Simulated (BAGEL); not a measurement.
**One shape, several levels: singlet C2H6AlO+**

Aim: a comparison of 6 runs (HF/STO-3G, HF/3-21G, HF/6-31G*, B3LYP/6-31G*, PBE0/cc-pVDZ, RI-MP2/cc-pVDZ) of singlet C2H6AlO+. 

The results are computed with BAGEL 1.2.2.

2 further runs of the same task are left out: 2 set aside as unsound or not needed.

### Step 1. The system as given

The species is C2H6AlO+ (10 atoms), meant as a singlet with charge +1. SMILES of the parent species: `C[O][Al][CH3]`. Geometry: relaxed at PBE0-D4/def2-TZVP. This is one conformer, not always the lowest. That shape belongs to the parent species and isn't relaxed for this state.

Bond lengths: C1–O2 1.396 Å, O2–Al3 1.693 Å, Al3–C4 1.974 Å, C1–H5 1.098 Å, C1–H6 1.095 Å, C1–H7 1.095 Å, C4–H8 1.095 Å, C4–H9 1.091 Å, C4–H10 1.095 Å. Some angles: C1–O2–Al3 137.4°, O2–Al3–C4 118.5°, O2–C1–H5 112.6°, O2–C1–H6 110.2°, O2–C1–H7 110.2°, Al3–C4–H8 109.6°, Al3–C4–H9 112.9°, Al3–C4–H10 109.3°, H5–C1–H6 107.9°, H5–C1–H7 107.9°.

### Step 2. A single-point energy at HF/STO-3G (density fitting with qzvpp-jkfit) (run 1)

The input, calc.json:

```json
{ "bagel" : [

{
  "title" : "molecule",
  "basis" : "sto-3g",
  "df_basis" : "qzvpp-jkfit",
  "angstrom" : "true",
  "geometry" : [
    { "atom" : "C", "xyz" : [       0.021200,       1.722400,      -0.594800 ] },
    { "atom" : "O", "xyz" : [      -0.571100,       0.614600,      -1.204000 ] },
    { "atom" : "Al", "xyz" : [      -0.728400,      -1.041800,      -0.892600 ] },
    { "atom" : "C", "xyz" : [       0.081800,      -1.773600,       0.751900 ] },
    { "atom" : "H", "xyz" : [       0.534700,       1.465000,       0.340900 ] },
    { "atom" : "H", "xyz" : [      -0.736600,       2.479500,      -0.366100 ] },
    { "atom" : "H", "xyz" : [       0.755300,       2.177500,      -1.268400 ] },
    { "atom" : "H", "xyz" : [       1.134600,      -1.477500,       0.805100 ] },
    { "atom" : "H", "xyz" : [       0.021800,      -2.861600,       0.805900 ] },
    { "atom" : "H", "xyz" : [      -0.430200,      -1.355900,       1.625300 ] }
  ]
},

{
  "title" : "hf",
  "charge" : 1
},

{
  "title" : "print",
  "file" : "orbitals.molden",
  "orbitals" : "true"
}

]}
```

The run is started by

```console
$ BAGEL_NUM_THREADS=1 BAGEL calc.json > calc.out
```

Output:

```text
* using 1 threads per process

  ===============================================================
  ===============================================================

  *** Geometry ***

  { "atom" : "C", "xyz" : [      0.040062,      3.254864,     -1.124009 ] },
  { "atom" : "O", "xyz" : [     -1.079223,      1.161426,     -2.275230 ] },
  { "atom" : "Al", "xyz" : [     -1.376477,     -1.968717,     -1.686770 ] },
  { "atom" : "C", "xyz" : [      0.154580,     -3.351618,      1.420885 ] },
  { "atom" : "H", "xyz" : [      1.010437,      2.768449,      0.644208 ] },
  { "atom" : "H", "xyz" : [     -1.391972,      4.685576,     -0.691829 ] },
  { "atom" : "H", "xyz" : [      1.427310,      4.114879,     -2.396929 ] },
  { "atom" : "H", "xyz" : [      2.144083,     -2.792070,      1.521419 ] },
  { "atom" : "H", "xyz" : [      0.041196,     -5.407640,      1.522930 ] },
  { "atom" : "H", "xyz" : [     -0.812960,     -2.562280,      3.071372 ] },

  Number of auxiliary basis functions:      463

  Since a DF basis is specified, we compute 2- and 3-index integrals:
    o Being stored without compression. Storage requirement is 0.003 GB

  Number of basis functions:       30
  Number of electrons      :       39

    * METHOD: MOLECULE                             0.11

  *** RHF ***

  === Nuclear Repulsion ===
   147.9646630481

      * DIIS with orbital gradients will be used.

  === RHF iteration (sto-3g) ===
      0       -390.89783718          0.01779438           0.01
      1       -390.98372283          0.00731055           0.01
      2       -390.99687129          0.00126155           0.01
      3       -390.99757448          0.00024839           0.01
      4       -390.99761025          0.00007740           0.01
      5       -390.99761515          0.00003038           0.01
      6       -390.99761621          0.00001018           0.01
      7       -390.99761634          0.00000430           0.01
      8       -390.99761636          0.00000154           0.01
      9       -390.99761636          0.00000050           0.01
     10       -390.99761636          0.00000016           0.01
     11       -390.99761636          0.00000005           0.01
     12       -390.99761636          0.00000002           0.01
     13       -390.99761636          0.00000001           0.01
    * SCF iteration converged.

    * Permanent dipole moment:
           (    0.796023,     1.960926,     0.667145) a.u.

    * METHOD: HF                                   0.22

    * METHOD: PRINT                                0.00

  ===============================================================
```

Wall time 0.62 s (1 thread of Intel Xeon 6975P-C (Granite Rapids), shared host); peak memory 0.081 GiB.

### Step 3. A single-point energy at HF/3-21G (density fitting with qzvpp-jkfit) (run 2)

The input, input.json:

```json
{ "bagel" : [

{
  "title" : "molecule",
  "basis" : "3-21g",
  "df_basis" : "qzvpp-jkfit",
  "angstrom" : true,
  "geometry" : [
    { "atom" : "C", "xyz" : [    0.021200,    1.722400,   -0.594800 ] },
    { "atom" : "O", "xyz" : [   -0.571100,    0.614600,   -1.204000 ] },
    { "atom" : "Al", "xyz" : [   -0.728400,   -1.041800,   -0.892600 ] },
    { "atom" : "C", "xyz" : [    0.081800,   -1.773600,    0.751900 ] },
    { "atom" : "H", "xyz" : [    0.534700,    1.465000,    0.340900 ] },
    { "atom" : "H", "xyz" : [   -0.736600,    2.479500,   -0.366100 ] },
    { "atom" : "H", "xyz" : [    0.755300,    2.177500,   -1.268400 ] },
    { "atom" : "H", "xyz" : [    1.134600,   -1.477500,    0.805100 ] },
    { "atom" : "H", "xyz" : [    0.021800,   -2.861600,    0.805900 ] },
    { "atom" : "H", "xyz" : [   -0.430200,   -1.355900,    1.625300 ] }
  ]
},
{ "title" : "hf", "charge" : 1 },
{ "title" : "print", "file" : "orbitals.molden", "orbitals" : true }

]}
```

The run is started by

```console
$ BAGEL_NUM_THREADS=1 BAGEL input.json > input.out
```

Output:

```text
* using 1 threads per process

  ===============================================================
  ===============================================================

  *** Geometry ***

  { "atom" : "C", "xyz" : [      0.040062,      3.254864,     -1.124009 ] },
  { "atom" : "O", "xyz" : [     -1.079223,      1.161426,     -2.275230 ] },
  { "atom" : "Al", "xyz" : [     -1.376477,     -1.968717,     -1.686770 ] },
  { "atom" : "C", "xyz" : [      0.154580,     -3.351618,      1.420885 ] },
  { "atom" : "H", "xyz" : [      1.010437,      2.768449,      0.644208 ] },
  { "atom" : "H", "xyz" : [     -1.391972,      4.685576,     -0.691829 ] },
  { "atom" : "H", "xyz" : [      1.427310,      4.114879,     -2.396929 ] },
  { "atom" : "H", "xyz" : [      2.144083,     -2.792070,      1.521419 ] },
  { "atom" : "H", "xyz" : [      0.041196,     -5.407640,      1.522930 ] },
  { "atom" : "H", "xyz" : [     -0.812960,     -2.562280,      3.071372 ] },

  Number of auxiliary basis functions:      463

  Since a DF basis is specified, we compute 2- and 3-index integrals:
    o Being stored without compression. Storage requirement is 0.010 GB

  Number of basis functions:       52
  Number of electrons      :       39

    * METHOD: MOLECULE                             0.11

  *** RHF ***

  === Nuclear Repulsion ===
   147.9646630481

      * DIIS with orbital gradients will be used.

  === RHF iteration (3-21g) ===
      0       -393.46360480          0.02402517           0.02
      1       -393.54963694          0.01631007           0.02
      2       -393.59492020          0.00189346           0.02
      3       -393.59613277          0.00052155           0.02
      4       -393.59621850          0.00014277           0.02
      5       -393.59623409          0.00004041           0.02
      6       -393.59623592          0.00001407           0.02
      7       -393.59623616          0.00000332           0.02
      8       -393.59623617          0.00000162           0.02
      9       -393.59623617          0.00000068           0.02
     10       -393.59623617          0.00000023           0.02
     11       -393.59623617          0.00000006           0.02
     12       -393.59623617          0.00000002           0.02
     13       -393.59623617          0.00000001           0.02
     14       -393.59623617          0.00000000           0.02
    * SCF iteration converged.

    * Permanent dipole moment:
           (    0.563497,     1.916525,     0.282627) a.u.

    * METHOD: HF                                   0.41

    * METHOD: PRINT                                0.00

  ===============================================================
```

It took 0.82 s on 1 thread of Intel Xeon 6975P-C (Granite Rapids), shared host; peak memory 0.081 GiB.

### Step 4. The energy at HF/6-31G(d) (density fitting with qzvpp-jkfit, spherical functions) (run 3)

The input, input.json:

```json
{ "bagel": [

{
  "title": "molecule",
  "basis": "6-31gs.json",
  "df_basis": "qzvpp-jkfit",
  "angstrom": true,
  "geometry": [
    { "atom": "C", "xyz": [    0.021200,    1.722400,   -0.594800 ] },
    { "atom": "O", "xyz": [   -0.571100,    0.614600,   -1.204000 ] },
    { "atom": "Al", "xyz": [   -0.728400,   -1.041800,   -0.892600 ] },
    { "atom": "C", "xyz": [    0.081800,   -1.773600,    0.751900 ] },
    { "atom": "H", "xyz": [    0.534700,    1.465000,    0.340900 ] },
    { "atom": "H", "xyz": [   -0.736600,    2.479500,   -0.366100 ] },
    { "atom": "H", "xyz": [    0.755300,    2.177500,   -1.268400 ] },
    { "atom": "H", "xyz": [    1.134600,   -1.477500,    0.805100 ] },
    { "atom": "H", "xyz": [    0.021800,   -2.861600,    0.805900 ] },
    { "atom": "H", "xyz": [   -0.430200,   -1.355900,    1.625300 ] }
  ]
},
{
  "title": "hf",
  "charge": 1
},
{
  "title": "print",
  "file": "orbitals.molden",
  "orbitals": true
}

]}
```

The basis set 6-31G* is read from a file made from the Basis Set Exchange's data (not shown).

The run is started by

```console
$ BAGEL_NUM_THREADS=1 BAGEL input.json > input.out
```

Output:

```text
* using 1 threads per process

  ===============================================================
  ===============================================================

  *** Geometry ***

  { "atom" : "C", "xyz" : [      0.040062,      3.254864,     -1.124009 ] },
  { "atom" : "O", "xyz" : [     -1.079223,      1.161426,     -2.275230 ] },
  { "atom" : "Al", "xyz" : [     -1.376477,     -1.968717,     -1.686770 ] },
  { "atom" : "C", "xyz" : [      0.154580,     -3.351618,      1.420885 ] },
  { "atom" : "H", "xyz" : [      1.010437,      2.768449,      0.644208 ] },
  { "atom" : "H", "xyz" : [     -1.391972,      4.685576,     -0.691829 ] },
  { "atom" : "H", "xyz" : [      1.427310,      4.114879,     -2.396929 ] },
  { "atom" : "H", "xyz" : [      2.144083,     -2.792070,      1.521419 ] },
  { "atom" : "H", "xyz" : [      0.041196,     -5.407640,      1.522930 ] },
  { "atom" : "H", "xyz" : [     -0.812960,     -2.562280,      3.071372 ] },

  Number of auxiliary basis functions:      463

  Since a DF basis is specified, we compute 2- and 3-index integrals:
    o Being stored without compression. Storage requirement is 0.019 GB

  Number of basis functions:       72
  Number of electrons      :       39

    * METHOD: MOLECULE                             0.18

  *** RHF ***

  === Nuclear Repulsion ===
   147.9646630481

      * DIIS with orbital gradients will be used.

  === RHF iteration (6-31gs.json) ===
      0       -395.53872957          0.02138474           0.05
      1       -395.65222032          0.01589795           0.04
      2       -395.73461893          0.00181067           0.04
      3       -395.73635743          0.00052886           0.04
      4       -395.73650267          0.00012900           0.03
      5       -395.73651695          0.00003172           0.04
      6       -395.73651837          0.00000994           0.04
      7       -395.73651853          0.00000359           0.04
      8       -395.73651855          0.00000093           0.04
      9       -395.73651855          0.00000039           0.04
     10       -395.73651855          0.00000013           0.04
     11       -395.73651855          0.00000006           0.04
     12       -395.73651855          0.00000002           0.03
     13       -395.73651855          0.00000001           0.04
    * SCF iteration converged.

    * Permanent dipole moment:
           (    0.613444,     1.968402,     0.349910) a.u.

    * METHOD: HF                                   0.65

    * METHOD: PRINT                                0.01

  ===============================================================
```

Wall time 1.1 s (1 thread of Intel Xeon 6975P-C (Granite Rapids), shared host); peak memory 0.094 GiB.

Runs 4 to 5 aren't shown in full; the table further down has their settings and results.

### Step 5. A single-point energy at RI-MP2/cc-pVDZ (density fitting with qzvpp-jkfit) (run 6)

The input, calc.json:

```json
{ "bagel": [

{
  "title": "molecule",
  "basis": "cc-pvdz.json",
  "df_basis": "qzvpp-jkfit",
  "angstrom": "true",
  "geometry": [
    { "atom": "C", "xyz": [    0.021200,    1.722400,   -0.594800 ] },
    { "atom": "O", "xyz": [   -0.571100,    0.614600,   -1.204000 ] },
    { "atom": "Al", "xyz": [   -0.728400,   -1.041800,   -0.892600 ] },
    { "atom": "C", "xyz": [    0.081800,   -1.773600,    0.751900 ] },
    { "atom": "H", "xyz": [    0.534700,    1.465000,    0.340900 ] },
    { "atom": "H", "xyz": [   -0.736600,    2.479500,   -0.366100 ] },
    { "atom": "H", "xyz": [    0.755300,    2.177500,   -1.268400 ] },
    { "atom": "H", "xyz": [    1.134600,   -1.477500,    0.805100 ] },
    { "atom": "H", "xyz": [    0.021800,   -2.861600,    0.805900 ] },
    { "atom": "H", "xyz": [   -0.430200,   -1.355900,    1.625300 ] }
  ]
},
{ "title": "hf", "charge": 1 },
{ "title": "mp2", "charge": 1, "ncore": 8 }

]}
```

The basis set cc-pVDZ is read from a file made from the Basis Set Exchange's data (not shown).

The run is started by

```console
$ BAGEL_NUM_THREADS=1 BAGEL calc.json > calc.out
```

Output:

```text
* using 1 threads per process

  ===============================================================
  ===============================================================

  *** Geometry ***

  { "atom" : "C", "xyz" : [      0.040062,      3.254864,     -1.124009 ] },
  { "atom" : "O", "xyz" : [     -1.079223,      1.161426,     -2.275230 ] },
  { "atom" : "Al", "xyz" : [     -1.376477,     -1.968717,     -1.686770 ] },
[... 6 lines of this table left out ...]
  { "atom" : "H", "xyz" : [     -0.812960,     -2.562280,      3.071372 ] },

  Number of auxiliary basis functions:      463

  Since a DF basis is specified, we compute 2- and 3-index integrals:
    o Being stored without compression. Storage requirement is 0.030 GB

  Number of basis functions:       90
  Number of electrons      :       39

    * METHOD: MOLECULE                             0.17

  *** RHF ***

  === Nuclear Repulsion ===
   147.9646630481

      * DIIS with orbital gradients will be used.

  === RHF iteration (cc-pvdz.json) ===
      0       -395.53561397          0.01503667           0.05
      1       -395.67580336          0.01126968           0.05
      2       -395.75664455          0.00161012           0.05
[... 10 lines of this table left out ...]
     13       -395.75920066          0.00000001           0.06
    * SCF iteration converged.

    * Permanent dipole moment:
           (    0.598774,     2.007653,     0.311091) a.u.

    * METHOD: HF                                   0.80

  *** RHF ***

  === Nuclear Repulsion ===
   147.9646630481

      * DIIS with orbital gradients will be used.

  === RHF iteration (cc-pvdz.json) ===
      0       -395.75920066          0.00000000           0.05
    * SCF iteration converged.

    * Permanent dipole moment:
           (    0.598774,     2.007653,     0.311090) a.u.

  === DF-MP2 calculation ===

    * freezing 8 orbitals
    * 3-index integral transformation done
    * assembly done

      MP2 correlation energy:   -0.5209149928      0.03

      MP2 total energy:       -396.2801156539

    * METHOD: MP2                                  0.14

  ===============================================================
```

It took 1.4 s on 1 thread of Intel Xeon 6975P-C (Granite Rapids), shared host; peak memory 0.12 GiB.

### Step 6. Overview of the runs

```tsv
run	level	frozen core orbitals	energy (Eh)	HOMO energy (eV)	LUMO energy (eV)	HOMO–LUMO gap (eV)	wall time
1	HF/STO-3G (density fitting with qzvpp-jkfit)	–	-390.997616	-13.93	-3.25	10.68	0.62 s
2	HF/3-21G (density fitting with qzvpp-jkfit)	–	-393.596236	-16.39	-6.41	9.98	0.82 s
3	HF/6-31G* (density fitting with qzvpp-jkfit, spherical functions)	–	-395.736519	-16.65	-6.47	10.18	1.1 s
4	B3LYP/6-31G* (density fitting with qzvpp-jkfit, spherical functions)	–	-397.205680	-12.75	-9.68	3.07	7.8 s
5	PBE0/cc-pVDZ (density fitting with qzvpp-jkfit)	–	-396.903956	-13.00	-9.44	3.57	9.6 s
6	RI-MP2/cc-pVDZ (density fitting with qzvpp-jkfit)	8	-396.280116	–	–	–	1.4 s
```

### Step 7. What came out

| quantity | value |
| --- | --- |
| run 6: total energy | -396.28012 Eh |
| run 6: correlation energy (8 core orbitals frozen) | -520.9 mEh |

Over runs 1, 2, 3, 4, 5 the HOMO–LUMO gap runs from 3.07 eV (B3LYP/6-31G*) to 10.68 eV (HF/STO-3G). The two ends differ in method and basis. Totals of different functionals can't be ranked against each other. In run 1 the basis is minimal, so the values are rough. All runs together took 21 s, the longest 9.6 s.
